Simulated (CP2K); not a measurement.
# C2H3ClNSi (SMILES C[Si](Cl)C#N) at GFN2-xTB

What is the energy change on altering one bond length of C2H3ClNSi at GFN2-xTB? 

The results are computed with CP2K 2026.2.

3 further runs of the same task are left out: 3 set aside as unsound or not needed. Runs told in other sessions of the task aren't counted.

## Step 1: The system as given

C2H3ClNSi has 8 atoms, charge 0, and is taken as a doublet. SMILES: `C[Si](Cl)C#N`. The coordinates come from a PBE0-D4/def2-TZVP relaxation.

Bond lengths: C1–Si2 1.857 Å, Si2–Cl3 2.045 Å, Si2–C4 1.842 Å, C4–N5 1.154 Å, C1–H6 1.093 Å, C1–H7 1.091 Å, C1–H8 1.092 Å. Angles: C1–Si2–Cl3 112.0°, C1–Si2–C4 109.8°, Cl3–Si2–C4 107.5°, Si2–C4–N5 174.6°, Si2–C1–H6 109.8°, Si2–C1–H7 110.5°, Si2–C1–H8 109.7°, H6–C1–H7 109.0°, H6–C1–H8 108.9°, H7–C1–H8 109.0°.

## Step 2: A single-point energy at GFN2-xTB

File job.inp:

```
&GLOBAL
  PROJECT job
  RUN_TYPE ENERGY
  PRINT_LEVEL MEDIUM
&END GLOBAL

&FORCE_EVAL
  METHOD Quickstep
  &DFT
    CHARGE 0
    MULTIPLICITY 2
    LSD T
    &QS
      METHOD XTB
      EPS_DEFAULT 1.0E-10
      &XTB
        GFN_TYPE TBLITE
        &TBLITE
          METHOD GFN2
        &END TBLITE
        CHECK_ATOMIC_CHARGES F
      &END XTB
    &END QS
    &POISSON
      PERIODIC NONE
      POISSON_SOLVER ANALYTIC
    &END POISSON
    &SCF
      SCF_GUESS ATOMIC
      EPS_SCF 1.0E-06
      MAX_SCF 150
      ADDED_MOS 2
      &DIAGONALIZATION
        ALGORITHM STANDARD
      &END DIAGONALIZATION
      &MIXING
        METHOD DIRECT_P_MIXING
        ALPHA 0.4
      &END MIXING
      &SMEAR ON
        METHOD FERMI_DIRAC
        ELECTRONIC_TEMPERATURE [K] 300
        FIXED_MAGNETIC_MOMENT 1.0
      &END SMEAR
    &END SCF
    &PRINT
      &MOMENTS
        PERIODIC F
        REFERENCE COM
        MAX_MOMENT 1
      &END MOMENTS
      &MO ON
        ENERGIES T
        OCCUPATION_NUMBERS T
        NDIGITS 6
        &EACH
          QS_SCF 0
        &END EACH
        ADD_LAST NUMERIC
      &END MO
      &HIRSHFELD OFF
      &END HIRSHFELD
    &END PRINT
  &END DFT
  &SUBSYS
    &CELL
      ABC [angstrom] 12.2 10.8 12.5
      PERIODIC NONE
    &END CELL
    &COORD
      SCALED T
      C    0.40961885   0.45849537   0.59542000
      Si   0.51697131   0.56895833   0.55084400
      Cl   0.67143033   0.50034722   0.57383600
      C    0.50114344   0.60054167   0.40686000
      N    0.48770082   0.62916204   0.31886800
      H    0.41865984   0.37083796   0.55255600
      H    0.41657787   0.44118056   0.68113200
      H    0.32856967   0.49671759   0.57852400
    &END COORD
  &END SUBSYS
&END FORCE_EVAL
```

The run is started by

```console
$ OMP_NUM_THREADS=1 cp2k.psmp job.inp > job.out
```

The log of the run:

```text
CP2K| version string:                                       CP2K version 2026.2
[...]
 GLOBAL| Method name                                                        CP2K
[...]
 GLOBAL| Run type                                                         ENERGY
[...]
                             - Atoms:                                          8
[...]
                             - Spherical basis functions:                     33
[...]
 Number of electrons:                                                         14
[...]
 *** WARNING in qs_mo_occupation.F:754 :: Fermi-Dirac smearing includes ***
 *** the last MO => Add more MOs for proper smearing.                   ***
 *** WARNING in qs_mo_occupation.F:754 :: Fermi-Dirac smearing includes ***
 *** the last MO => Add more MOs for proper smearing.                   ***
[...]
  *** SCF run converged in    26 steps ***
[...]
  Fermi energy:                                                -0.32126432315519
[...]
 TB_DIPOLE| Moment [Debye]         -1.93373428       0.23707750       2.25036831
 TB_DIPOLE| Derivative [a.u.]       0.00000000       0.00000000       0.00000000
[...]
 ENERGY| Total FORCE_EVAL ( QS ) energy [hartree]            -14.945052169761837
[...]
```

Run time: 0.8 s. Hardware: 1 thread of Intel Xeon 6975P-C (Granite Rapids), shared host; peak memory 0.19 GiB.

## Step 3: The distorted shape, same level

File gas.inp:

```
&GLOBAL
  PROJECT_NAME gas
  RUN_TYPE ENERGY
  PRINT_LEVEL MEDIUM
&END GLOBAL

&FORCE_EVAL
  METHOD QS
  &DFT
    MULTIPLICITY 2
    LSD T
    &QS
      METHOD XTB
      EPS_DEFAULT 1.0E-10
      &XTB
        GFN_TYPE TBLITE
        &TBLITE
          METHOD GFN2
        &END TBLITE
        CHECK_ATOMIC_CHARGES F
      &END XTB
    &END QS
    ! isolated system
    &POISSON
      PERIODIC NONE
      POISSON_SOLVER ANALYTIC
    &END POISSON
    &SCF
      SCF_GUESS ATOMIC
      EPS_SCF 1.0E-06
      MAX_SCF 150
      ADDED_MOS 2
      &DIAGONALIZATION
        ALGORITHM STANDARD
      &END DIAGONALIZATION
      &MIXING
        METHOD DIRECT_P_MIXING
        ALPHA 0.4
      &END MIXING
      &SMEAR ON
        METHOD FERMI_DIRAC
        ELECTRONIC_TEMPERATURE [K] 300
        FIXED_MAGNETIC_MOMENT 1.0
      &END SMEAR
    &END SCF
    ! extra output
    &PRINT
      &MOMENTS
        PERIODIC F
        REFERENCE COM
        MAX_MOMENT 1
      &END MOMENTS
      &MO ON
        ENERGIES T
        OCCUPATION_NUMBERS T
        NDIGITS 6
        &EACH
          QS_SCF 0
        &END EACH
        ADD_LAST NUMERIC
      &END MO
      &HIRSHFELD OFF
      &END HIRSHFELD
    &END PRINT
  &END DFT
  ! atoms, cell and kinds
  &SUBSYS
    ! box in angstrom
    &CELL
      ABC 12.3 10.8 12.5
      PERIODIC NONE
    &END CELL
    &COORD
      SCALED T
      C    0.41638134   0.45849537   0.59542000
      Si   0.52286102   0.56895833   0.55084400
      Cl   0.67606427   0.50034722   0.57383600
      C    0.50716183   0.60054167   0.40686000
      N    0.49382850   0.62916204   0.31886800
      H    0.42534882   0.37083796   0.55255600
      H    0.42328378   0.44118056   0.68113200
      H    0.32393573   0.50244944   0.57599024
    &END COORD
  &END SUBSYS
&END FORCE_EVAL
```

The run is started by

```console
$ OMP_NUM_THREADS=1 cp2k.psmp gas.inp > gas.out
```

The log of the run:

```text
CP2K| version string:                                       CP2K version 2026.2
[...]
 GLOBAL| Method name                                                        CP2K
[...]
 GLOBAL| Run type                                                         ENERGY
[...]
                             - Atoms:                                          8
[...]
                             - Spherical basis functions:                     33
[...]
 Number of electrons:                                                         14
[...]
 *** WARNING in qs_mo_occupation.F:754 :: Fermi-Dirac smearing includes ***
 *** the last MO => Add more MOs for proper smearing.                   ***
 *** WARNING in qs_mo_occupation.F:754 :: Fermi-Dirac smearing includes ***
 *** the last MO => Add more MOs for proper smearing.                   ***
[...]
  *** SCF run converged in    27 steps ***
[...]
  Fermi energy:                                                -0.32050590454236
[...]
 TB_DIPOLE| Moment [Debye]         -1.87805863       0.16779821       2.29665777
 TB_DIPOLE| Derivative [a.u.]       0.00000000       0.00000000       0.00000000
[...]
 ENERGY| Total FORCE_EVAL ( QS ) energy [hartree]            -14.932862641478930
[...]
```

Wall time 0.82 s (1 thread of Intel Xeon 6975P-C (Granite Rapids), shared host); peak memory 0.19 GiB.

## Step 4: Outcome

Level: GFN2-xTB.

```
                                                         quantity          value
                                        first shape: total energy   -14.94505 Eh
           first shape: dipole moment (from atomic charges alone)         2.98 D
                  first shape: HOMO energy (highest over α and β)       -9.14 eV
                   first shape: LUMO energy (lowest over α and β)       -8.65 eV
                                   first shape: dispersion energy  -14.82 kJ/mol
                                    distorted shape: total energy   -14.93286 Eh
       distorted shape: dipole moment (from atomic charges alone)         2.97 D
              distorted shape: HOMO energy (highest over α and β)       -9.12 eV
               distorted shape: LUMO energy (lowest over α and β)       -8.63 eV
                               distorted shape: dispersion energy  -14.87 kJ/mol
energy change with the C1–H8 bond stretched from 1.092 to 1.256 Å       0.332 eV
```

What this shows: With the C1–H8 bond stretched from 1.092 to 1.256 Å the energy rises by 0.33 eV (32.0 kJ/mol). The first shape isn't relaxed at this level, so the change isn't measured from a minimum. The dipole (first shape) comes from point charges on the atoms alone, without atomic dipoles, so it is partial. The dipole (distorted shape) comes from point charges on the atoms alone, without atomic dipoles, so it is partial.
